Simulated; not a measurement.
# Ir2Rh: what a guessed cell relaxes into, part 2 of 3

Aim: relax a trial structure of Ir2Rh and see where it ends.

DFT PBE, scalar-relativistic, plane waves, PAW.

**3. A loose first relaxation**

input.yaml reads:

```yaml
crystal:
  lattice:
    - [2.72078044, 0.0, 0.0]
    - [-1.36039022, 2.35626498, 0.0]
    - [0.0, 0.0, 13.10145089]
  atoms:
    - { symbol: Ir, position: [0.33333333, 0.66666667, 0.91666667] }
    - { symbol: Ir, position: [0.33333333, 0.66666667, 0.58333333] }
    - { symbol: Ir, position: [0.66666667, 0.33333333, 0.08333333] }
    - { symbol: Ir, position: [0.66666667, 0.33333333, 0.41666667] }
    - { symbol: Rh, position: [0.33333333, 0.66666667, 0.25] }
    - { symbol: Rh, position: [0.66666667, 0.33333333, 0.75] }
basis:
  ecutwfc: 420
kpoints:
  mp_grid: { grid: [6, 6, 2] }
hamiltonian:
  xc: pbe
scf:
  occupations: { method: gaussian, width: 0.1 }
  lower_state_search: "off"
output:
  forces: true
  stress: true
  eigenvalues: true
relax:
  adjacent_minimum: "off"
  f_tol: 0.04
  max_steps: 70
  cell: { stress_tol: 0.4 }
```

The run is started by

```console
$ dft run input.yaml --threads 1 --pin off --max-ram 2560MiB --backend cpu --events-out ev --progress --plain --runs-dir out
```

Log:

```text
Warning: RAYON_NUM_THREADS=1 ignored (pool sized by the plan → 1); use --threads N
Engine: dft, x86_64-unknown-linux-gnu
Pseudopotentials: kind: paw
Pseudopotential: Ir, paw, valence charge 17, recommended cutoff 420 eV (normal), Ir.paw
Pseudopotential: Rh, paw, valence charge 17, recommended cutoff 420 eV (normal), Rh.paw
Functional definition: PBE
  parameter kappa = 0.804
  parameter beta = 0.06672455060314922
  exchange = pbe_x(kappa = kappa, mu = beta*pi^2/3)
  correlation = pbe_c(beta = beta)
Crystal: 6 atoms, lattice volume = 83.992 Å³
Basis set: ecut = 420 eV, 1657 PW (Γ), exchange–correlation on 40×40×180 points (8 copies of the dense FFT grid, shifted against one another)
Bands: 62, of which v1, the nominal top of the filled ones, is band 51 counted from 1 (50 counted from 0)
Symmetry: 24 space group operations
Space group: P63/mmc (ITA 194), of the structure as read, at distance tolerance 4.4e-5 Å
k-points: 14 of 72
Non-local potential: Ir, projectors of the file, l = 0: 3, l = 1: 2, l = 2: 2, l = 3: 1
Non-local potential: Rh, projectors of the file, l = 0: 3, l = 1: 2, l = 2: 2, l = 3: 1
PAW form: soft (Blöchl's): semilocal exchange-correlation on the pseudo side does not see the compensation charge
PAW one-centre angular grid: Ir, 590 points (default); XC on 64 Gauss nodes
PAW one-centre angular grid: Rh, 590 points (default); XC on 64 Gauss nodes
Initial density: superposition of atomic densities (neutral atoms: chi_scale 0, normalization atom), corrected by the library's trained network
Initial wavefunctions: pseudopotential atomic-orbital guess
Functional: x = pbe(κ = 0.804, μ = 0.2195149727645171), c = pbe(β = 0.06672455060314922)
SCF iter   1: F=—  HF=-60546.606071 eV  |F-HF|=—  |Δ(HF+E_count)|=         —  Δρ=1.70e-2  dr2=1.25e-1  ethr=1.77e-3  ⟨swp⟩=5.6  Hψ=2851  notcnv=0  defer=5
preconditioner: auto → Kerker (q_TF=auto, 2.818 Å⁻¹)  [metal: Δε(μ)=0.050 eV  Ē_g=7.261 eV  σ=0.100 eV  W_gap=0.28  n_scr=28 (ndim 8)  ℏωp=29.8 eV  f_vac=0.000  D(μ)=7.79/eV (n_scr^D=94)]
SCF iter   2: F=—  HF=-60546.604837 eV  |F-HF|=—  |Δ(HF+E_count)|=   1.23e-3  Δρ=8.77e-3  dr2=4.12e-2  ethr=1.23e-4  ⟨swp⟩=1.0  Hψ=1008  notcnv=0  defer=6
SCF iter   3: F=—  HF=-60546.604155 eV  |F-HF|=—  |Δ(HF+E_count)|=   6.82e-4  Δρ=9.48e-4  dr2=2.24e-3  ethr=4.04e-5  ⟨swp⟩=1.3  Hψ=895  notcnv=0  defer=6
SCF iter   4: F=—  HF=-60546.604082 eV  |F-HF|=—  |Δ(HF+E_count)|=   7.28e-5  Δρ=2.45e-4  dr2=1.93e-4  ethr=2.20e-6  ⟨swp⟩=1.4  Hψ=837  notcnv=0  defer=6
SCF iter   5: F=—  HF=-60546.604064 eV  |F-HF|=—  |Δ(HF+E_count)|=   1.85e-5  Δρ=7.83e-5  dr2=1.75e-5  ethr=1.89e-7  ⟨swp⟩=2.1  Hψ=1145  notcnv=0  defer=6
SCF iter   6: F=—  HF=-60546.604107 eV  |F-HF|=—  |Δ(HF+E_count)|=   4.35e-5  Δρ=2.36e-5  dr2=3.46e-7  ethr=1.72e-8  ⟨swp⟩=1.2  Hψ=867  notcnv=0  defer=6
SCF iter   7: F=-60546.604107 eV  HF=-60546.604107 eV  |F-HF|=2.07e-8  |Δ(HF+E_count)|=   8.41e-9  Δρ=1.01e-5  dr2=3.63e-8  ethr=9.80e-11  ⟨swp⟩=7.9  Hψ=3178  notcnv=0
SCF 1 converged in 7 iterations: F = -60546.604107 eV  dr2 = 3.63e-8
relax step   1: F+E_penalty+E_count = -60546.60410736 eV  Δ(F+E_penalty+E_count) = +0.000e0 eV  max|allowed force component| = 2.369e-1 eV/Å  Δτ_max = 0.0000 Å  P = +9.878 GPa  Ω = 83.992 Å³  (7 SCF iters, dr2 threshold 1.00e-7 eV, accepted)
Crystal: 6 atoms, lattice volume = 90.561 Å³
Basis set: ecut = 420 eV, 1785 PW (Γ), exchange–correlation on 40×40×180 points (8 copies of the dense FFT grid, shifted against one another)
Initial density: handed on by an earlier stage of this run
Initial wavefunctions: those handed on with the density
iter 1 solved again at ethr=4.70e-4 eV; its pass at ethr=3.10e-3 eV (dr2=4.80e-1 eV) is discarded
SCF iter   1: F=—  HF=-60546.552020 eV  |F-HF|=—  |Δ(HF+E_count)|=         —  Δρ=1.48e-2  dr2=4.81e-1  ethr=4.70e-4  ⟨swp⟩=1.1  Hψ=3578  notcnv=0
preconditioner: auto → Kerker (q_TF=auto, 2.783 Å⁻¹)  [metal: Δε(μ)=0.066 eV  Ē_g=6.629 eV  σ=0.100 eV  W_gap=0.35  n_scr=40 (ndim 8)  ℏωp=28.7 eV  f_vac=0.000  D(μ)=8.11/eV (n_scr^D=94)]
SCF iter   2: F=—  HF=-60546.529609 eV  |F-HF|=—  |Δ(HF+E_count)|=   2.24e-2  Δρ=6.53e-3  dr2=1.13e-1  ethr=4.70e-4  ⟨swp⟩=1.0  Hψ=868  notcnv=0
SCF iter   3: F=—  HF=-60546.523413 eV  |F-HF|=—  |Δ(HF+E_count)|=   6.20e-3  Δρ=1.24e-3  dr2=3.84e-3  ethr=1.11e-4  ⟨swp⟩=1.0  Hψ=868  notcnv=0
SCF iter   4: F=—  HF=-60546.523062 eV  |F-HF|=—  |Δ(HF+E_count)|=   3.51e-4  Δρ=3.55e-4  dr2=3.05e-4  ethr=3.76e-6  ⟨swp⟩=1.2  Hψ=873  notcnv=0
SCF iter   5: F=—  HF=-60546.523093 eV  |F-HF|=—  |Δ(HF+E_count)|=   3.12e-5  Δρ=1.51e-4  dr2=1.01e-5  ethr=2.99e-7  ⟨swp⟩=1.3  Hψ=874  notcnv=0
SCF iter   6: F=—  HF=-60546.523092 eV  |F-HF|=—  |Δ(HF+E_count)|=   5.83e-7  Δρ=3.42e-5  dr2=1.28e-6  ethr=9.86e-9  ⟨swp⟩=2.2  Hψ=1142  notcnv=0
SCF iter   7: F=-60546.523092 eV  HF=-60546.523092 eV  |F-HF|=4.18e-8  |Δ(HF+E_count)|=   1.56e-7  Δρ=1.34e-5  dr2=8.10e-8  ethr=5.88e-10  ⟨swp⟩=4.8  Hψ=2844  notcnv=0
SCF 2 converged in 7 iterations: F = -60546.523092 eV  dr2 = 8.10e-8
relax step   2: F+E_penalty+E_count = -60546.52309201 eV  Δ(F+E_penalty+E_count) = +8.102e-2 eV  max|allowed force component| = 5.366e-3 eV/Å  Δτ_max = 0.0163 Å  P = -12.329 GPa  Ω = 90.561 Å³  energy of the carried Pulay correction = -3.832e-3 eV  (7 SCF iters, dr2 threshold 6.00e-7 eV, rejected (line search))
Crystal: 6 atoms, lattice volume = 86.861 Å³
Basis set: ecut = 420 eV, 1693 PW (Γ), exchange–correlation on 40×40×180 points (8 copies of the dense FFT grid, shifted against one another)
iter 1 solved again at ethr=1.15e-4 eV; its pass at ethr=3.10e-3 eV (dr2=1.18e-1 eV) is discarded
SCF iter   1: F=—  HF=-60546.698006 eV  |F-HF|=—  |Δ(HF+E_count)|=         —  Δρ=7.46e-3  dr2=1.18e-1  ethr=1.15e-4  ⟨swp⟩=1.2  Hψ=3683  notcnv=0
preconditioner: auto → Kerker (q_TF=auto, 2.802 Å⁻¹)  [metal: Δε(μ)=0.035 eV  Ē_g=6.951 eV  σ=0.100 eV  W_gap=0.19  n_scr=40 (ndim 8)  ℏωp=29.3 eV  f_vac=0.000  D(μ)=9.36/eV (n_scr^D=108)]
SCF iter   2: F=—  HF=-60546.692529 eV  |F-HF|=—  |Δ(HF+E_count)|=   5.48e-3  Δρ=3.36e-3  dr2=2.94e-2  ethr=1.15e-4  ⟨swp⟩=1.0  Hψ=868  notcnv=0
SCF iter   3: F=—  HF=-60546.690919 eV  |F-HF|=—  |Δ(HF+E_count)|=   1.61e-3  Δρ=6.24e-4  dr2=1.24e-3  ethr=2.88e-5  ⟨swp⟩=1.0  Hψ=868  notcnv=0
SCF iter   4: F=—  HF=-60546.690815 eV  |F-HF|=—  |Δ(HF+E_count)|=   1.03e-4  Δρ=1.48e-4  dr2=7.32e-5  ethr=1.21e-6  ⟨swp⟩=1.0  Hψ=868  notcnv=0
SCF iter   5: F=—  HF=-60546.690882 eV  |F-HF|=—  |Δ(HF+E_count)|=   6.61e-5  Δρ=4.88e-5  dr2=3.22e-6  ethr=7.17e-8  ⟨swp⟩=1.4  Hψ=889  notcnv=0
SCF iter   6: F=—  HF=-60546.690883 eV  |F-HF|=—  |Δ(HF+E_count)|=   1.59e-6  Δρ=1.35e-5  dr2=1.46e-7  ethr=3.15e-9  ⟨swp⟩=1.6  Hψ=911  notcnv=0
SCF iter   7: F=—  HF=-60546.690883 eV  |F-HF|=—  |Δ(HF+E_count)|=   6.93e-9  Δρ=3.77e-6  dr2=7.54e-9  ethr=1.43e-10  ⟨swp⟩=2.0  Hψ=1198  notcnv=0
SCF iter   8: F=-60546.690883 eV  HF=-60546.690883 eV  |F-HF|=2.55e-10  |Δ(HF+E_count)|=  1.67e-10  Δρ=1.16e-6  dr2=5.58e-10  ethr=3.76e-12  ⟨swp⟩=4.0  Hψ=2559  notcnv=0
SCF 3 converged in 8 iterations: F = -60546.690883 eV  dr2 = 5.58e-10
relax step   3: F+E_penalty+E_count = -60546.69088310 eV  Δ(F+E_penalty+E_count) = -8.678e-2 eV  max|allowed force component| = 2.662e-2 eV/Å  Δτ_max = 0.0108 Å  P = -1.064 GPa  Ω = 86.861 Å³  energy of the carried Pulay correction = -1.710e-3 eV  (8 SCF iters, accepted)
Crystal: 6 atoms, lattice volume = 86.594 Å³
iter 1 solved again at ethr=3.64e-7 eV; its pass at ethr=3.10e-3 eV (dr2=3.71e-4 eV) is discarded
SCF iter   1: F=—  HF=-60546.692115 eV  |F-HF|=—  |Δ(HF+E_count)|=         —  Δρ=4.32e-4  dr2=3.60e-4  ethr=3.64e-7  ⟨swp⟩=2.6  Hψ=3330  notcnv=0
preconditioner: auto → Kerker (q_TF=auto, 2.804 Å⁻¹)  [metal: Δε(μ)=0.018 eV  Ē_g=6.984 eV  σ=0.100 eV  W_gap=0.10  n_scr=40 (ndim 8)  ℏωp=29.3 eV  f_vac=0.000  D(μ)=8.85/eV (n_scr^D=106)]
SCF iter   2: F=—  HF=-60546.692146 eV  |F-HF|=—  |Δ(HF+E_count)|=   3.10e-5  Δρ=2.00e-4  dr2=8.91e-5  ethr=3.53e-7  ⟨swp⟩=1.0  Hψ=868  notcnv=0
SCF iter   3: F=—  HF=-60546.692140 eV  |F-HF|=—  |Δ(HF+E_count)|=   6.09e-6  Δρ=4.06e-5  dr2=4.59e-6  ethr=8.74e-8  ⟨swp⟩=1.0  Hψ=868  notcnv=0
iter 4 did not close the SCF: its close was put off for the readings that it lacked (scf_convergence_deferred on its scf_iter line)
SCF iter   4: F=-60546.692140 eV  HF=-60546.692140 eV  |F-HF|=1.20e-7  |Δ(HF+E_count)|=   3.89e-7  Δρ=7.52e-6  dr2=1.48e-7  ethr=4.50e-9  ⟨swp⟩=1.0  Hψ=868  notcnv=0
iter 5 did not close the SCF: its close was put off for the readings that it lacked (scf_convergence_deferred on its scf_iter line)
SCF iter   5: F=-60546.692140 eV  HF=-60546.692140 eV  |F-HF|=2.55e-8  |Δ(HF+E_count)|=   2.00e-8  Δρ=3.15e-6  dr2=2.77e-8  ethr=1.45e-10  ⟨swp⟩=2.2  Hψ=1464  notcnv=0
SCF iter   6: F=-60546.692140 eV  HF=-60546.692140 eV  |F-HF|=4.22e-10  |Δ(HF+E_count)|=   1.64e-9  Δρ=8.46e-7  dr2=6.58e-10  ethr=2.72e-11  ⟨swp⟩=1.3  Hψ=1797  notcnv=0
SCF 4 converged in 6 iterations: F = -60546.692140 eV  dr2 = 6.58e-10
relax step   4: F+E_penalty+E_count = -60546.69213965 eV  Δ(F+E_penalty+E_count) = -1.257e-3 eV  max|allowed force component| = 1.787e-2 eV/Å  Δτ_max = 0.0001 Å  P = -0.128 GPa  Ω = 86.594 Å³  energy of the carried Pulay correction = -1.553e-3 eV  (6 SCF iters, dr2 threshold 6.00e-7 eV, accepted)
Initial wavefunctions: pseudopotential atomic-orbital guess (no wavefunctions were taken with the density)
iter 1 solved again at ethr=6.08e-8 eV; its pass at ethr=3.10e-3 eV (dr2=6.20e-5 eV) is discarded
SCF iter   1: F=—  HF=-60546.693099 eV  |F-HF|=—  |Δ(HF+E_count)|=         —  Δρ=3.57e-4  dr2=3.13e-6  ethr=6.08e-8  ⟨swp⟩=3.0  Hψ=4845  notcnv=0
preconditioner: auto → Kerker (q_TF=auto, 2.804 Å⁻¹)  [metal: Δε(μ)=0.018 eV  Ē_g=6.984 eV  σ=0.100 eV  W_gap=0.10  n_scr=40 (ndim 8)  ℏωp=29.3 eV  f_vac=0.000  D(μ)=8.82/eV (n_scr^D=106)]
SCF iter   2: F=—  HF=-60546.693313 eV  |F-HF|=—  |Δ(HF+E_count)|=   2.14e-4  Δρ=1.82e-4  dr2=8.06e-7  ethr=3.06e-9  ⟨swp⟩=1.3  Hψ=877  notcnv=0
iter 3 did not close the SCF: its close was put off for the readings that it lacked (scf_convergence_deferred on its scf_iter line)
SCF iter   3: F=-60546.693369 eV  HF=-60546.693369 eV  |F-HF|=1.91e-9  |Δ(HF+E_count)|=   5.62e-5  Δρ=2.58e-6  dr2=2.25e-9  ethr=7.90e-10  ⟨swp⟩=2.1  Hψ=1588  notcnv=0
iter 4 did not close the SCF: its close was put off for the readings that it lacked (scf_convergence_deferred on its scf_iter line)
SCF iter   4: F=-60546.693369 eV  HF=-60546.693369 eV  |F-HF|=7.28e-12  |Δ(HF+E_count)|=   2.91e-9  Δρ=5.18e-7  dr2=1.38e-10  ethr=2.21e-12  ⟨swp⟩=2.6  Hψ=1493  notcnv=0
iter 5 did not close the SCF: its close was put off for the readings that it lacked (scf_convergence_deferred on its scf_iter line)
SCF iter   5: F=-60546.693369 eV  HF=-60546.693369 eV  |F-HF|=1.46e-11  |Δ(HF+E_count)|=  5.09e-11  Δρ=1.71e-7  dr2=4.62e-11  ethr=1.00e-12  ⟨swp⟩=1.0  Hψ=868  notcnv=0
iter 6 did not close the SCF: its close was put off for the readings that it lacked (scf_convergence_deferred on its scf_iter line)
SCF iter   6: F=-60546.693369 eV  HF=-60546.693369 eV  |F-HF|=1.46e-11  |Δ(HF+E_count)|=  7.28e-12  Δρ=5.75e-8  dr2=7.55e-12  ethr=1.00e-12  ⟨swp⟩=1.0  Hψ=868  notcnv=0
SCF iter   7: F=-60546.693369 eV  HF=-60546.693369 eV  |F-HF|=2.18e-11  |Δ(HF+E_count)|=  2.18e-11  Δρ=1.41e-8  dr2=4.65e-13  ethr=1.00e-12  ⟨swp⟩=1.0  Hψ=1792  notcnv=0
SCF 5 converged in 7 iterations: F = -60546.693369 eV  dr2 = 4.65e-13
relax step   5: F+E_penalty+E_count = -60546.69336876 eV  Δ(F+E_penalty+E_count) = -1.229e-3 eV  max|allowed force component| = 1.781e-2 eV/Å  Δτ_max = 0.0000 Å  P = -0.144 GPa  Ω = 86.594 Å³  stress off target by 1.62e-1 GPa  SCF on the basis re-selected at this cell (its energy is not comparable with the rows above)  (7 SCF iters)
basis re-selected at this cell: Δ(F+E_penalty+E_count) = -1.229e-3 eV, ΔP = -0.016 GPa vs the last step (what re-selecting the basis moved, of the pressure what is left beyond the Pulay correction that the steps carried, after the strain that the cell walked since its last selection, with what the two solves' SCF thresholds leave and, on support functions, any second-order correction that the steps lacked; it is no measure of the basis error at this ecutwfc). This SCF's stress stands 1.62e-1 GPa from its target on what of the cell is left free (relax.cell.stress_tol is 4.00e-1 GPa) and its largest allowed force component is 1.78e-2 eV/Å (relax.f_tol is 4.00e-2 eV/Å): within both
SCF converged after 7 iterations
Free energy (F): -60546.693369 eV
Harris-Foulkes:  -60546.693369 eV  (|F-HF|=2.18e-11)
Internal energy: -60546.649283 eV  (E = F + TS)
E sigma→0 (E₀):  -60546.671326 eV
Entropy (-TS):   -0.044086 eV (-7.348 meV/atom)
Fermi energy:    23.839454 eV
--- Per-component energies (eV) ---
  E_band       = -576.176668
  E_kinetic    = 3634.655676
  E_local      = -7599.274034  (includes V_loc(G=0)·N_el)
  E_nonlocal   = 999.809544
  E_hartree    = 2806.849142
  E_xc         = -1514.337384
  E_vxc        = -1755.744555  (∫ρ·V_xc dr)
  E_paw        = -44067.186129  (= ΣΔE_a)
  E_vpaw       = -1469.323553  (= ΣTr[D̂ρ^β])
  E_aug_tail   = 0.001993  (compensation charges beyond the density's cutoff)
  E_ewald      = -14807.168089
  E_smearing   = -0.044086  (= −TS)
  E_closure    = -0.000000  (closes the sum)
  Σ components = -60546.693369   (vs F -60546.693369, Δ=0.00e0)
--- Forces (eV/Å), atoms counted from 1 ---
  atom   1  Ir     0.00000000    -0.00000000     0.01781076
  atom   2  Ir    -0.00000000    -0.00000000    -0.01781076
  atom   3  Ir    -0.00000000     0.00000000    -0.01781076
  atom   4  Ir     0.00000000     0.00000000     0.01781076
  atom   5  Rh     0.00000000    -0.00000000     0.00000000
  atom   6  Rh     0.00000000     0.00000000    -0.00000000
  max |Σ_I F_I| component: 9.25e-18 eV/Å
--- Stress (GPa, compression-positive) ---
       -0.162430      -0.000000      -0.000000
        0.000000      -0.162430      -0.000000
       -0.000000      -0.000000      -0.107315
  P = ⅓ Tr σ = -0.1441 GPa (-1.441 kbar)
--- Band table (eV; the first three rows and the last of 14) ---
  k-point 0: bands = ["-68.9282", "-68.9282", "-68.8907", "-68.8907", "-54.9908", "-54.9908", "-26.0962", "-26.0795", "-25.6803", "-25.6598", "-25.5185", "-25.5185", "-25.5181", "-25.5181", "-25.4515", "-25.4515", "-25.4511", "-25.4511", "-22.9378", "-22.9336", "-22.6086", "-22.6086", "-22.6086", "-22.6086", "13.6618", "14.2233", "15.4525", "16.0534", "17.1562", "17.5744", "19.9768", "20.0645", "20.0645", "20.2750", "20.2750", "20.3050", "20.3050", "20.3124", "20.4451", "20.4451", "20.5796", "20.9459", "20.9459", "20.9868", "21.1192", "21.2047", "21.2047", "21.6116", "21.6116", "22.7154", "22.7154", "22.7262", "22.7262", "23.7988", "23.7988", "23.8278", "24.0908", "24.0908", "24.1278", "24.1278", "31.5630", "35.7621"]
  k-point 1: bands = ["-68.9282", "-68.9282", "-68.8907", "-68.8907", "-54.9908", "-54.9908", "-26.0880", "-26.0880", "-25.6698", "-25.6698", "-25.5183", "-25.5183", "-25.5183", "-25.5183", "-25.4513", "-25.4513", "-25.4513", "-25.4513", "-22.9357", "-22.9357", "-22.6086", "-22.6086", "-22.6086", "-22.6086", "13.8890", "13.8890", "15.8211", "15.8211", "17.3604", "17.3604", "20.0547", "20.0547", "20.1595", "20.1595", "20.1595", "20.1595", "20.3618", "20.3618", "20.3618", "20.3618", "20.5003", "20.5003", "21.0774", "21.0774", "21.0774", "21.0774", "21.9881", "21.9881", "21.9881", "21.9881", "22.7827", "22.7827", "23.4320", "23.4320", "23.4320", "23.4320", "24.1365", "24.1365", "24.1365", "24.1365", "33.0240", "33.0240"]
  k-point 2: bands = ["-68.9173", "-68.9173", "-68.8842", "-68.8842", "-54.9774", "-54.9774", "-26.0580", "-26.0475", "-25.7332", "-25.7187", "-25.5994", "-25.5984", "-25.5746", "-25.5719", "-25.5559", "-25.5554", "-25.4770", "-25.4764", "-22.9248", "-22.9226", "-22.7167", "-22.7163", "-22.6348", "-22.6348", "14.6416", "15.1308", "16.3181", "16.9789", "17.6673", "18.2986", "19.1647", "19.2575", "19.5596", "19.6361", "19.8409", "19.8415", "20.1870", "20.4149", "20.6886", "20.7247", "20.8149", "20.9346", "20.9865", "21.1121", "21.1565", "21.2576", "21.5197", "21.5210", "21.7684", "21.8758", "22.6105", "22.6224", "22.9016", "22.9264", "23.8548", "24.1417", "24.4003", "24.9007", "25.3671", "27.8441", "31.4376", "35.9193"]
  k-point 13: bands = ["-68.8702", "-68.8702", "-68.8702", "-68.8702", "-54.9302", "-54.9302", "-25.9515", "-25.9515", "-25.9455", "-25.9455", "-25.9067", "-25.9067", "-25.7732", "-25.7732", "-25.6968", "-25.6968", "-25.6901", "-25.6901", "-22.9083", "-22.9083", "-22.9056", "-22.9056", "-22.8829", "-22.8829", "17.7678", "17.7678", "18.1448", "18.1448", "18.3048", "18.3048", "18.6748", "18.6748", "18.9810", "18.9810", "19.4146", "19.4146", "20.0697", "20.0697", "20.2545", "20.2545", "20.4477", "20.4477", "21.7663", "21.7663", "21.9256", "21.9256", "23.6834", "23.6834", "23.8472", "23.8472", "24.0761", "24.0761", "24.1751", "24.1751", "28.5513", "28.5513", "29.3284", "29.3284", "30.4442", "30.4442", "30.9023", "30.9023"]
--- Relaxed structure (4 steps of the walk, 3 accepted, 1 SCFs on fresh bases) ---
  F+E_penalty+E_count = -60546.69336876 eV   max|allowed force component| = 1.781e-2 eV/Å   (the final SCF, on the basis selected at the relaxed cell)
  cell:  # Å, volume = 86.5939 Å³
    - [2.758707017865278, 0.0, 0.0]
    - [-1.379353508932639, 2.389110359069742, 0.0]
    - [0.0, 0.0, 13.138488310746084]
  atoms:
    - { symbol: Ir, position: [0.33333333333333326, 0.6666666666666665, 0.9174988638320146] }
    - { symbol: Ir, position: [0.33333333333333326, 0.6666666666666665, 0.5825011361679852] }
    - { symbol: Ir, position: [0.6666666666666666, 0.33333333333333326, 0.0825011361679852] }
    - { symbol: Ir, position: [0.6666666666666666, 0.33333333333333326, 0.41749886383201484] }
    - { symbol: Rh, position: [0.33333333333333326, 0.6666666666666665, 0.25] }
    - { symbol: Rh, position: [0.6666666666666666, 0.33333333333333326, 0.75] }
```

Wall time 26 s (1 thread of AMD EPYC 7R43 (Zen 3), shared host); peak memory 0.45 GiB.

The steps of the relaxation:

```
step  E - E(step 1) (eV/cell)  largest force component (eV/Å)  pressure (GPa)  volume (Å³)
   1                   0.0000                          0.2369            9.88        83.99
   2                   0.0810                          0.0054          -12.33        90.56
   3                  -0.0868                          0.0266           -1.06        86.86
   4                  -0.0880                          0.0179           -0.13        86.59
   5                  -0.0893                          0.0178           -0.14        86.59
```

Step 1 is the start. Step 5 repeats the geometry before it on a plane-wave basis chosen anew for that cell, so its energy need not be comparable with the rows above. Step 2 was tried and not accepted.

|  | before | after | change |
| --- | --- | --- | --- |
| a (Å) | 2.721 | 2.759 | +1.4 % |
| b (Å) | 2.721 | 2.759 | +1.4 % |
| c (Å) | 13.101 | 13.138 | +0.3 % |
| volume (Å³/atom) | 14.00 | 14.43 | +3.1 % |
| shortest distance (Å) | 2.690 | 2.690 | 0.0 % |
| space group (0.01 Å) | P6_3/mmc | P6_3/mmc | same |

The run keeps the 24 symmetry operations of the start, so it could not have lowered the symmetry.

(Part 2 of 3 ends here.)
